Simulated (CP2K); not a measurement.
# PM6 run of [GaH2Cl2]− (SMILES [Cl][GaH2-][Cl])

What is the vertical ionisation energy of [GaH2Cl2]− at PM6? 

The calculation is run with CP2K 2026.2.

3 further runs of the same task are left out: 1 that didn't finish, 2 set aside as unsound or not needed.

## (1) The system as given

The species is [GaH2Cl2]− (5 atoms), meant as a singlet with charge -1. As SMILES, `[Cl][GaH2-][Cl]`. The shape comes from GFN2-xTB, which is rough for such elements, and wasn't checked as a minimum.

Bond lengths: Cl1–Ga2 2.141 Å, Ga2–Cl3 2.141 Å, Ga2–H4 1.575 Å, Ga2–H5 1.574 Å. Angles: Cl1–Ga2–Cl3 109.8°, Cl1–Ga2–H4 108.8°, Cl1–Ga2–H5 108.7°, Cl3–Ga2–H4 108.9°, Cl3–Ga2–H5 108.9°, H4–Ga2–H5 111.7°.

## (2) Energy and gradient at PM6

Input file gas.inp:

```
&force_eval
    method QS
    &dft
        charge -1
        &qs
            method PM6
            eps_default 1.0E-10
            &se
                &coulomb
                    cutoff [angstrom] 50
                    rc_range [angstrom] 0
                &end coulomb
                &exchange
                    cutoff [angstrom] 50
                    rc_range [angstrom] 0
                &end exchange
            &end se
        &end qs
        &poisson
            periodic NONE
            poisson_solver ANALYTIC
        &end poisson
        &scf
            scf_guess ATOMIC
            eps_scf 1.0E-06
            max_scf 150
            added_mos 8
            &diagonalization
                algorithm STANDARD
            &end diagonalization
            &mixing
                method DIRECT_P_MIXING
                alpha 0.4
            &end mixing
        &end scf
        &print
            &moments
                periodic F
                reference COM
                max_moment 1
            &end moments
            &mo ON
                energies T
                occupation_numbers T
                ndigits 6
                &each
                    qs_scf 0
                &end each
                add_last NUMERIC
            &end mo
            &hirshfeld OFF
            &end hirshfeld
        &end print
    &end dft
    &subsys
        &cell
            abc 14.9 14.8 14.9
            periodic NONE
        &end cell
        &coord
            UNIT bohr
            Cl    -3.8835384     0.3484088     0.0614161
            Ga     0.1499309     0.1264038    -0.1749886
            Cl     1.5546399    -2.3620254     2.6894582
            H      0.8973931    -0.9546518    -2.8455685
            H      1.2815745     2.8418457     0.2696828
        &end coord
        &topology
            &center_coordinates
            &end center_coordinates
        &end topology
    &end subsys
    &print
        &forces ON
        &end forces
    &end print
&end force_eval
&global
    project gas
    run_type ENERGY_FORCE
    print_level MEDIUM
&end global
```

Run with:

```sh
$ OMP_NUM_THREADS=1 cp2k.psmp gas.inp > gas.out
```

Standard output:

```text
CP2K| version string:                                       CP2K version 2026.2
[...]
 GLOBAL| Method name                                                        CP2K
[...]
 GLOBAL| Run type                                                   ENERGY_FORCE
[...]
                             - Atoms:                                          5
[...]
                             - Spherical basis functions:                     24
[...]
 Number of electrons:                                                         20
[...]
     1 P_Mix/Diag. 0.40E+00    0.0     0.76245096       -18.3976883508 -1.84E+01
[...]
    15 DIIS/Diag.  0.12E-06    0.0     0.00000050       -22.1001084593 -2.08E-11
  *** SCF run converged in    15 steps ***
  Core-core repulsion energy [eV]:                            614.93741851566722
  Core Hamiltonian energy [eV]:                              -965.76279408418065
  Two-electron integral energy [eV]:                         -501.09831798064386
  Electronic energy [eV]:                                   -1216.31195307450253
  Total energy [eV]:                                         -601.37453455883531
  Atomic reference energy [eV]:                               595.36826151730111
  Heat of formation [kcal/mol]:                              -138.50795773970421
[...]
 SE_DIPOLE| Moment [Debye]         -0.73629518      -0.63028739       0.86343535
 SE_DIPOLE| Derivative [a.u.]       0.00000000       0.00000000       0.00000000
 ENERGY| Total FORCE_EVAL ( QS ) energy [hartree]            -22.100108459348000
 FORCES| Atomic forces [hartree/bohr]
 FORCES|   Atom     x               y               z               |f|
 FORCES|      1 -3.09743182E-02  6.37023237E-04  3.03214479E-03   3.11288948E-02
 FORCES|      2  4.63499967E-02  4.02112962E-02 -5.49700167E-02   8.23830885E-02
 FORCES|      3  9.29917799E-03 -1.93540689E-02  2.24266901E-02   3.10485285E-02
 FORCES|      4 -1.07552749E-02  5.48565239E-03  2.81672754E-02   3.06457782E-02
 FORCES|      5 -1.39195816E-02 -2.69799029E-02  1.34390644E-03   3.03887479E-02
 FORCES| Sum    -1.38777878E-16  0.00000000E+00  1.38777878E-17
 FORCES| Total atomic force                                       1.39470041E-16
[...]
```

Run time: 0.42 s. Hardware: 1 thread of Arm Neoverse N1, shared host; peak memory 0.14 GiB.

## (3) Doublet neutral GaH2Cl2 at the same level

Input file gas.inp:

```
&FORCE_EVAL
    METHOD QS
    &DFT
        CHARGE 0
        MULTIPLICITY 2
        LSD T
        &QS
            METHOD PM6
            EPS_DEFAULT 1.0E-10
            &SE
                &COULOMB
                    CUTOFF [angstrom] 50
                    RC_RANGE [angstrom] 0
                &END COULOMB
                &EXCHANGE
                    CUTOFF [angstrom] 50
                    RC_RANGE [angstrom] 0
                &END EXCHANGE
            &END SE
        &END QS
        &POISSON
            PERIODIC NONE
            POISSON_SOLVER ANALYTIC
        &END POISSON
        &SCF
            SCF_GUESS ATOMIC
            EPS_SCF 1.0E-06
            MAX_SCF 50
            &OT ON
                MINIMIZER DIIS
                PRECONDITIONER FULL_ALL
            &END OT
            &OUTER_SCF
                EPS_SCF 1.0E-06
                MAX_SCF 8
            &END OUTER_SCF
        &END SCF
        &PRINT
            &MOMENTS
                PERIODIC F
                REFERENCE COM
                MAX_MOMENT 1
            &END MOMENTS
            &MO_CUBES
                NLUMO 5
                NHOMO -1
                WRITE_CUBE F
            &END MO_CUBES
            &HIRSHFELD OFF
            &END HIRSHFELD
        &END PRINT
    &END DFT
    &SUBSYS
        &CELL
            ABC [angstrom] 14.9 14.8 14.9
            PERIODIC NONE
        &END CELL
        &COORD
            UNIT bohr
            Cl    -3.8835384     0.3484088     0.0614161
            Ga     0.1499309     0.1264038    -0.1749886
            Cl     1.5546399    -2.3620254     2.6894582
            H      0.8973931    -0.9546518    -2.8455685
            H      1.2815745     2.8418457     0.2696828
        &END COORD
        &TOPOLOGY
            &CENTER_COORDINATES
            &END CENTER_COORDINATES
        &END TOPOLOGY
    &END SUBSYS
    &PRINT
        &FORCES ON
        &END FORCES
    &END PRINT
&END FORCE_EVAL

&GLOBAL
    PROJECT_NAME gas
    RUN_TYPE ENERGY_FORCE
    PRINT_LEVEL MEDIUM
&END GLOBAL
```

Run with:

```sh
$ OMP_NUM_THREADS=1 cp2k.psmp -i gas.inp -o gas.out
```

Standard output:

```text
CP2K| version string:                                       CP2K version 2026.2
[...]
 GLOBAL| Method name                                                        CP2K
[...]
 GLOBAL| Run type                                                   ENERGY_FORCE
[...]
                             - Atoms:                                          5
[...]
                             - Spherical basis functions:                     24
[...]
 Number of electrons:                                                         10
[...]
     1 OT DIIS     0.15E+00    0.0     0.13529514       -19.8815052261 -1.99E+01
[...]
     4 OT DIIS     0.15E+00    0.0     0.00000092       -21.9142337123 -1.34E-09
  *** SCF run converged in     4 steps ***
  Core-core repulsion energy [eV]:                            614.93741851566722
  Core Hamiltonian energy [eV]:                              -925.13844538201886
  Two-electron integral energy [eV]:                         -572.23119720428667
  Electronic energy [eV]:                                   -1211.25404398416208
  Total energy [eV]:                                         -596.31662546849486
  Atomic reference energy [eV]:                               595.36826151730111
  Heat of formation [kcal/mol]:                               -21.86979399129139
[...]
 SE_DIPOLE| Moment [Debye]         -0.78065162      -0.69334758       0.93917889
 SE_DIPOLE| Derivative [a.u.]       0.00000000       0.00000000       0.00000000
 *** WARNING in qs_scf_post_se.F:140 :: Printing of MO cube files not ***
 *** implemented for Semi-Empirical method.                           ***
 ENERGY| Total FORCE_EVAL ( QS ) energy [hartree]            -21.914233713087455
 FORCES| Atomic forces [hartree/bohr]
 FORCES|   Atom     x               y               z               |f|
 FORCES|      1 -1.80949093E-04 -1.07833280E-03  1.32621963E-03   1.71883760E-03
 FORCES|      2  8.89285450E-03  7.61174215E-03 -1.07753490E-02   1.59100479E-02
 FORCES|      3 -1.51389768E-03 -3.72825401E-04  6.41482111E-04   1.68593721E-03
 FORCES|      4 -2.53348776E-03  7.94631970E-03  1.35469982E-02   1.59086051E-02
 FORCES|      5 -4.66451996E-03 -1.41069037E-02 -4.73935096E-03   1.55956380E-02
 FORCES| Sum    -1.66533454E-16 -1.31838984E-16 -1.00613962E-16
 FORCES| Total atomic force                                       2.35027824E-16
[...]
```

Wall time 1.6 s (1 thread of Arm Neoverse N1, shared host); peak memory 0.14 GiB.

## (4) What came out

At PM6:

| quantity | value |
| --- | --- |
| singlet [GaH2Cl2]−: total energy | -22.10011 Eh |
| singlet [GaH2Cl2]−: HOMO energy | -5.18 eV |
| singlet [GaH2Cl2]−: LUMO energy | 5.63 eV |
| singlet [GaH2Cl2]−: HOMO–LUMO gap | 10.80 eV |
| singlet [GaH2Cl2]−: heat of formation at this unrelaxed shape | -138.5 kcal/mol |
| singlet [GaH2Cl2]−: largest force on an atom | 4.236 eV/Å |
| doublet neutral GaH2Cl2: total energy | -21.91423 Eh |
| doublet neutral GaH2Cl2: dipole moment | 1.40 D |
| doublet neutral GaH2Cl2: heat of formation at this unrelaxed shape | -21.9 kcal/mol |
| doublet neutral GaH2Cl2: largest force on an atom | 0.818 eV/Å |
| vertical detachment energy (to the doublet neutral) | 5.058 eV |

What this shows: The vertical ionisation energy comes to 5.06 eV (117 kcal/mol). The largest force (singlet [GaH2Cl2]−) is 4.24 eV/Å: the shape isn't a stationary point for this species at this level.
